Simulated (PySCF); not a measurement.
# C₃H₁₀FNSi₂: runs on many settings

Aim: see how C₃H₁₀FNSi₂ (`FC[Si@@H]1CC[SiH2]N1`) answers to the choice of functional, basis, grid and SCF options.

The runs use PySCF 2.14.0, with density-fitted response routines of our own; the level of theory stands in each step. All values are computed, except where a source is named. Atoms count from 0, in the outputs and in this text.

## 1. The starting structure

17 atoms, charge 0, multiplicity 1; geometry from: GFN2-xTB, altered.

Bonds of the start (Å): F0–C1 1.11, C1–Si2 1.53, Si2–C3 1.52, C3–C4 1.23, C4–Si5 1.52, Si5–N6 1.39, N6–Si2 1.39, C1–H7 0.87, C1–H8 0.87, Si2–H9 1.18, C3–H10 0.87, C3–H11 0.87, C4–H12 0.87, C4–H13 0.87, Si5–H14 1.17, Si5–H15 1.17, N6–H16 0.80.

## 2. Excited states and response: WP04/def2-SVP

The job: settings as JSON, then the geometry in Å.

```
{"job": {"kind": "uv", "xc": "WP04", "basis": "def2-SVP", "nstates": 1, "ntriplets": 0, "tda": false, "scf": {"max_cycle": 98}}, "charge": 0, "multiplicity": 1}
F      2.471071    -1.253624     0.124055
C      2.029098    -0.240471     0.130104
Si     0.554681    -0.320349     0.537860
C     -0.371322    -0.855610    -0.539854
C     -1.457958    -0.304716    -0.400386
Si    -1.235666     1.140836     0.014822
N      0.012887     0.953023     0.596434
H      2.503154     0.226245     0.696227
H      2.153722     0.086583    -0.670480
H      0.490217    -0.900186     1.559556
H     -0.051371    -0.658689    -1.328418
H     -0.463100    -1.722399    -0.518886
H     -1.936010    -0.382074    -1.125666
H     -1.901116    -0.713070     0.231068
H     -2.012502     1.519011     0.806644
H     -1.156967     1.887258    -0.887629
H      0.365583     1.547855     1.005755
```

With the program's defaults for keys left out, this is: TDDFT WP04/def2-SVP, vertical, gas phase, core orbitals frozen in the response.

Launch:

```sh
$ OMP_NUM_THREADS=1 python probes_run.py task.json out
```

One launch serves the whole session: the jobs run in the order shown.

The program printed:

```text
final grid: 133792 points
cycle   1  E = -864.5712744497  dE =  5.789e+00  |g| = 1.483e+00  |ddm| = 5.864e+00
cycle   2  E = -864.2659264193  dE =  3.053e-01  |g| = 1.892e+00  |ddm| = 4.961e+00
cycle   3  E = -865.0355864832  dE = -7.697e-01  |g| = 1.619e-01  |ddm| = 3.431e+00
cycle   4  E = -865.0409813732  dE = -5.395e-03  |g| = 6.319e-02  |ddm| = 3.062e-01
cycle   5  E = -865.0417206493  dE = -7.393e-04  |g| = 1.572e-02  |ddm| = 9.682e-02
cycle   6  E = -865.0417587861  dE = -3.814e-05  |g| = 4.078e-03  |ddm| = 2.229e-02
cycle   7  E = -865.0417616510  dE = -2.865e-06  |g| = 6.081e-04  |ddm| = 4.835e-03
cycle   8  E = -865.0417617273  dE = -7.631e-08  |g| = 1.710e-04  |ddm| = 1.088e-03
cycle   9  E = -865.0417617338  dE = -6.514e-09  |g| = 4.185e-05  |ddm| = 3.219e-04
cycle  10  E = -865.0417617341  dE = -3.529e-10  |g| = 1.100e-05  |ddm| = 6.282e-05
converged SCF energy = -865.0417617341

Static polarisability (au): isotropic 48.940, principal 44.374 47.546 54.899

Singlet excitations
state   eV       nm        f      main configurations
  1   7.9324    156.3   0.00166   H->L 0.98
```

Run time: 16 s. Hardware: 1 thread of Intel Xeon Platinum 8488C, shared host; peak memory 0.66 GiB.

The run ended normally, but its values are not to be used for the molecule: all coordinates were scaled by 0.8.

## 3. Ultraviolet spectrum: PBE0/ANO-RCC-VDZP in benzene

The job: settings as JSON, then the geometry in Å.

```
{"job": {"kind": "uv", "xc": "PBE0", "basis": "ANO-RCC-VDZP", "solvent": "benzene", "nstates": 6, "ntriplets": 0, "tda": true, "scf": {"level_shift": 0.1}}, "charge": 0, "multiplicity": 1}
F      3.088839    -1.567030     0.155069
C      2.536372    -0.300589     0.162630
Si     0.693351    -0.400436     0.672325
C     -0.464153    -1.069513    -0.674817
C     -1.822448    -0.380895    -0.500482
Si    -1.544582     1.426045     0.018528
N      0.016109     1.191279     0.745542
H      3.128943     0.282806     0.870284
H      2.692153     0.108229    -0.838100
H      0.612771    -1.125232     1.949445
H     -0.064214    -0.823361    -1.660522
H     -0.578875    -2.152999    -0.648607
H     -2.420013    -0.477593    -1.407082
H     -2.376395    -0.891337     0.288835
H     -2.515627     1.898764     1.008305
H     -1.446209     2.359073    -1.109536
H      0.456979     1.934819     1.257194
```

With the program's defaults for keys left out, this is: TDA PBE0/ANO-RCC-VDZP, vertical, IEF-PCM benzene (non-equilibrium linear response), core orbitals frozen in the response.

The program printed:

```text
final grid: 133792 points
cycle   1  E = -853.1807792510  dE =  6.475e-01  |g| = 6.319e-01  |ddm| = 5.412e+00
cycle   2  E = -853.1579244866  dE =  2.285e-02  |g| = 7.481e-01  |ddm| = 1.102e+00
cycle   3  E = -853.2659730109  dE = -1.080e-01  |g| = 6.850e-02  |ddm| = 4.758e-01
cycle   4  E = -853.2670429143  dE = -1.070e-03  |g| = 3.100e-02  |ddm| = 1.025e-01
cycle   5  E = -853.2672482947  dE = -2.054e-04  |g| = 5.522e-03  |ddm| = 2.354e-02
cycle   6  E = -853.2672537832  dE = -5.488e-06  |g| = 2.770e-03  |ddm| = 7.546e-03
cycle   7  E = -853.2672553705  dE = -1.587e-06  |g| = 5.834e-04  |ddm| = 2.093e-03
cycle   8  E = -853.2672554461  dE = -7.562e-08  |g| = 1.626e-04  |ddm| = 6.976e-04
cycle   9  E = -853.2672554527  dE = -6.549e-09  |g| = 2.427e-05  |ddm| = 1.795e-04
cycle  10  E = -853.2672554529  dE = -2.303e-10  |g| = 9.043e-06  |ddm| = 4.622e-05
level shift removed, Fock matrix diagonalised once more
converged SCF energy = -853.2672554529

Static polarisability (au): isotropic 95.488, principal 84.200 91.427 110.837

Singlet excitations
state   eV       nm        f      main configurations
  1   6.0927    203.5   0.00902   H->L 0.89, H->L+1 0.09
  2   6.5674    188.8   0.01489   H->L+1 0.88, H->L 0.08
  3   6.7441    183.8   0.01158   H->L+2 0.91
  4   7.1070    174.5   0.01595   H-1->L 0.84
  5   7.2679    170.6   0.02176   H->L+3 0.75, H-1->L+1 0.15
  6   7.3059    169.7   0.02871   H-1->L+1 0.73, H->L+3 0.13
```

Run time: 25 s. Hardware: 1 thread of Intel Xeon Platinum 8488C, shared host; peak memory 0.9 GiB.

The orbitals next to the gap, with their largest atomic shares:

```tsv
orbital	eV	atoms
HOMO−3	-8.81	C4 21 %, C3 20 %, Si5 13 %
HOMO−2	-8.71	C1 15 %, Si2 14 %, F0 14 %
HOMO−1	-7.93	C3 19 %, Si2 17 %, C4 15 %
HOMO	-7.14	N6 48 %, Si2 13 %, Si5 12 %
LUMO	0.32	H16 24 %, Si5 19 %, Si2 10 %
LUMO+1	0.51	Si5 16 %, H12 14 %, H13 11 %
LUMO+2	0.74	H7 18 %, H8 18 %, Si2 18 %
```

With each of the 6 states as a Gaussian band of 0.4 eV half-width at 1/e, the curve within the window shown has maxima at 172 nm (ε 2,700) L/(mol cm). Beyond the last state computed it falls off for lack of states. The curve at chosen wavelengths:

| nm | ε (L/mol/cm) |
| --- | --- |
| 163 | 1235 |
| 165 | 1735 |
| 168 | 2392 |
| 170 | 2653 |
| 173 | 2705 |
| 175 | 2555 |
| 178 | 2201 |
| 180 | 1961 |
| 183 | 1663 |
| 185 | 1507 |
| 188 | 1310 |
| 190 | 1189 |
| 193 | 1015 |
| 195 | 907 |
| 198 | 761 |
| 200 | 676 |
| 203 | 564 |
| 205 | 495 |
| 208 | 398 |
| 210 | 336 |
| 213 | 251 |
| 215 | 200 |
| 218 | 136 |
| 220 | 102 |
| 223 | 63 |
| 225 | 44 |

Ground-state properties from the same run:

```tsv
property	computed
dipole moment (D)	1.95
polarisability (Å³)	14.15
HOMO–LUMO gap (eV)	7.46
−ε(HOMO) (eV)	7.14
```

## 4. NMR shieldings: wB97X-D/ANO-RCC-VDZP

Settings changed since step 3:

```diff
@@ -1,2 +1,2 @@
-{"job": {"kind": "uv", "xc": "PBE0", "basis": "ANO-RCC-VDZP", "solvent": "benzene", "nstates": 6, "ntriplets": 0, "tda": true, "scf": {"level_shift": 0.1}}, "charge": 0, "multiplicity": 1}
+{"job": {"kind": "nmr", "xc": "wB97X-D", "basis": "ANO-RCC-VDZP", "pop": true}, "charge": 0, "multiplicity": 1}
 F      3.088839    -1.567030     0.155069
```

Level: GIAO wB97X-D/ANO-RCC-VDZP NMR shielding, non-relativistic, gas phase.

The program printed:

```text
coarse grid: 14856 points
cycle   1  E = -853.6242425326  dE =  8.186e-01  |g| = 6.382e-01  |ddm| = 5.404e+00
cycle   2  E = -853.6228316024  dE =  1.411e-03  |g| = 6.909e-01  |ddm| = 1.016e+00
cycle   3  E = -853.7131231199  dE = -9.029e-02  |g| = 4.883e-02  |ddm| = 5.106e-01
cycle   4  E = -853.7136302798  dE = -5.072e-04  |g| = 2.506e-02  |ddm| = 6.876e-02
cycle   5  E = -853.7137661050  dE = -1.358e-04  |g| = 6.985e-03  |ddm| = 2.762e-02
cycle   6  E = -853.7137774681  dE = -1.136e-05  |g| = 1.594e-03  |ddm| = 7.724e-03
cycle   7  E = -853.7137781215  dE = -6.534e-07  |g| = 6.067e-04  |ddm| = 2.409e-03
final grid: 133792 points
cycle   8  E = -853.7220730725  dE = -9.791e-05  |g| = 9.934e-03  |ddm| = 4.529e-02
cycle   9  E = -853.7220697664  dE =  3.306e-06  |g| = 1.144e-02  |ddm| = 1.562e-02
cycle  10  E = -853.7220942027  dE = -2.444e-05  |g| = 5.917e-04  |ddm| = 8.060e-03
cycle  11  E = -853.7220942866  dE = -8.393e-08  |g| = 3.886e-04  |ddm| = 9.666e-04
cycle  12  E = -853.7220943258  dE = -3.923e-08  |g| = 5.515e-05  |ddm| = 4.406e-04
cycle  13  E = -853.7220943271  dE = -1.212e-09  |g| = 2.265e-05  |ddm| = 1.053e-04
cycle  14  E = -853.7220943273  dE = -2.069e-10  |g| = 8.651e-06  |ddm| = 5.043e-05
converged SCF energy = -853.7220943273

GIAO shielding tensors (ppm)
atom      isotropic    diamagn.    paramagn.     s11        s22        s33       span
  0 F      493.405     465.348      28.057    434.577    501.356    544.283    109.705
  1 C      110.647     236.294    -125.647     63.793     87.037    181.112    117.319
  2 Si     414.386     890.331    -475.945    374.731    423.320    445.107     70.376
  3 C      180.832     239.443     -58.611    174.097    182.220    186.179     12.082
  4 C      183.483     236.492     -53.009    171.484    182.912    196.053     24.569
  5 Si     432.577     889.458    -456.881    388.884    422.805    486.042     97.158
  6 N      248.808     306.958     -58.150    224.467    240.339    281.618     57.151
  7 H       27.110      28.721      -1.611     22.829     27.967     30.535      7.706
  8 H       27.315      29.762      -2.447     23.763     28.079     30.103      6.340
  9 H       26.764      31.004      -4.240     23.574     24.363     32.354      8.779
 10 H       30.989      31.698      -0.709     25.902     29.179     37.884     11.982
 11 H       30.435      29.917       0.518     25.147     28.748     37.410     12.263
 12 H       30.606      28.533       2.073     25.322     28.158     38.339     13.017
 13 H       30.826      29.547       1.279     25.940     28.302     38.236     12.296
 14 H       26.883      29.746      -2.863     23.529     24.399     32.721      9.192
 15 H       26.923      30.756      -3.833     23.372     24.360     33.037      9.664
 16 H       32.181      32.866      -0.685     23.145     28.600     44.798     21.653
```

Run time: 61 s. Hardware: 1 thread of Intel Xeon Platinum 8488C, shared host; peak memory 0.91 GiB.

Shifts follow as δ = σ(reference) − σ, with reference shieldings (ppm) from runs at the same level and on the same kind of geometry: ¹H TMS 31.89, ¹³C TMS 190.6, ²⁹Si TMS 394.5, ¹⁹F CFCl3 189.8, ¹⁵N NH3 271.9. The references are single molecules in the gas phase, so shifts against H2O, NH3, PH3, H3PO4 or CFCl3 are not on the usual liquid scales and can be off by tens of ppm.

```tsv
atoms	environment	σ (ppm)	δ (ppm)
C1	sp3 CH2 bonded to F and Si	110.6	79.9
C3	sp3 CH2 bonded to Si	180.8	9.7
C4	sp3 CH2 bonded to Si	183.5	7.1
H9	hydrogen on a silicon bonded to 2 C, N, in a 5-membered ring	26.76	5.12
H14	hydrogen on a silicon bonded to C, N, in a 5-membered ring	26.88	5.00
H15	hydrogen on a silicon bonded to C, N, in a 5-membered ring	26.92	4.96
H7	hydrogen on an sp3 CH2 bonded to F and Si	27.11	4.78
H8	hydrogen on an sp3 CH2 bonded to F and Si	27.31	4.57
H11	hydrogen on an sp3 CH2 bonded to Si	30.43	1.45
H12	hydrogen on an sp3 CH2 bonded to Si	30.61	1.28
H13	hydrogen on an sp3 CH2 bonded to Si	30.83	1.06
H10	hydrogen on an sp3 CH2 bonded to Si	30.99	0.90
H16	hydrogen on a nitrogen bonded to 2 Si, in a 5-membered ring	32.18	-0.29
F0	fluorine on an sp3 carbon	493.4	-303.6
Si2	silicon bonded to 2 C, N, H, in a 5-membered ring	414.4	-19.9
Si5	silicon bonded to C, N, 2 H, in a 5-membered ring	432.6	-38.1
N6	nitrogen bonded to 2 Si, H, in a 5-membered ring	248.8	23.1
```

The run also stored atomic charges by several schemes (e):

```tsv
atoms	Mulliken	IAO	Hirshfeld	ESP fit
F0	-0.29	-0.34	-0.14	-0.22
C1	0.27	-0.25	-0.08	-0.21
Si2	0.56	1.06	0.38	0.49
C3	0.04	-0.54	-0.17	-0.11
C4	0.04	-0.54	-0.17	-0.27
Si5	0.50	0.93	0.35	0.49
N6	-0.34	-0.96	-0.33	-0.77
```

Mayer bond orders: F0–C1 0.92, C1–Si2 0.96, Si2–C3 1.00, C3–C4 0.97, C4–Si5 1.01, Si5–N6 1.11, N6–Si2 1.09.

Ring of atoms Si2, C3, C4, Si5, N6: NICS(0) -4.6, NICS(1) -2.7, NICS(1)zz -0.6 ppm (means of both faces).

[end of part 1 of 3]
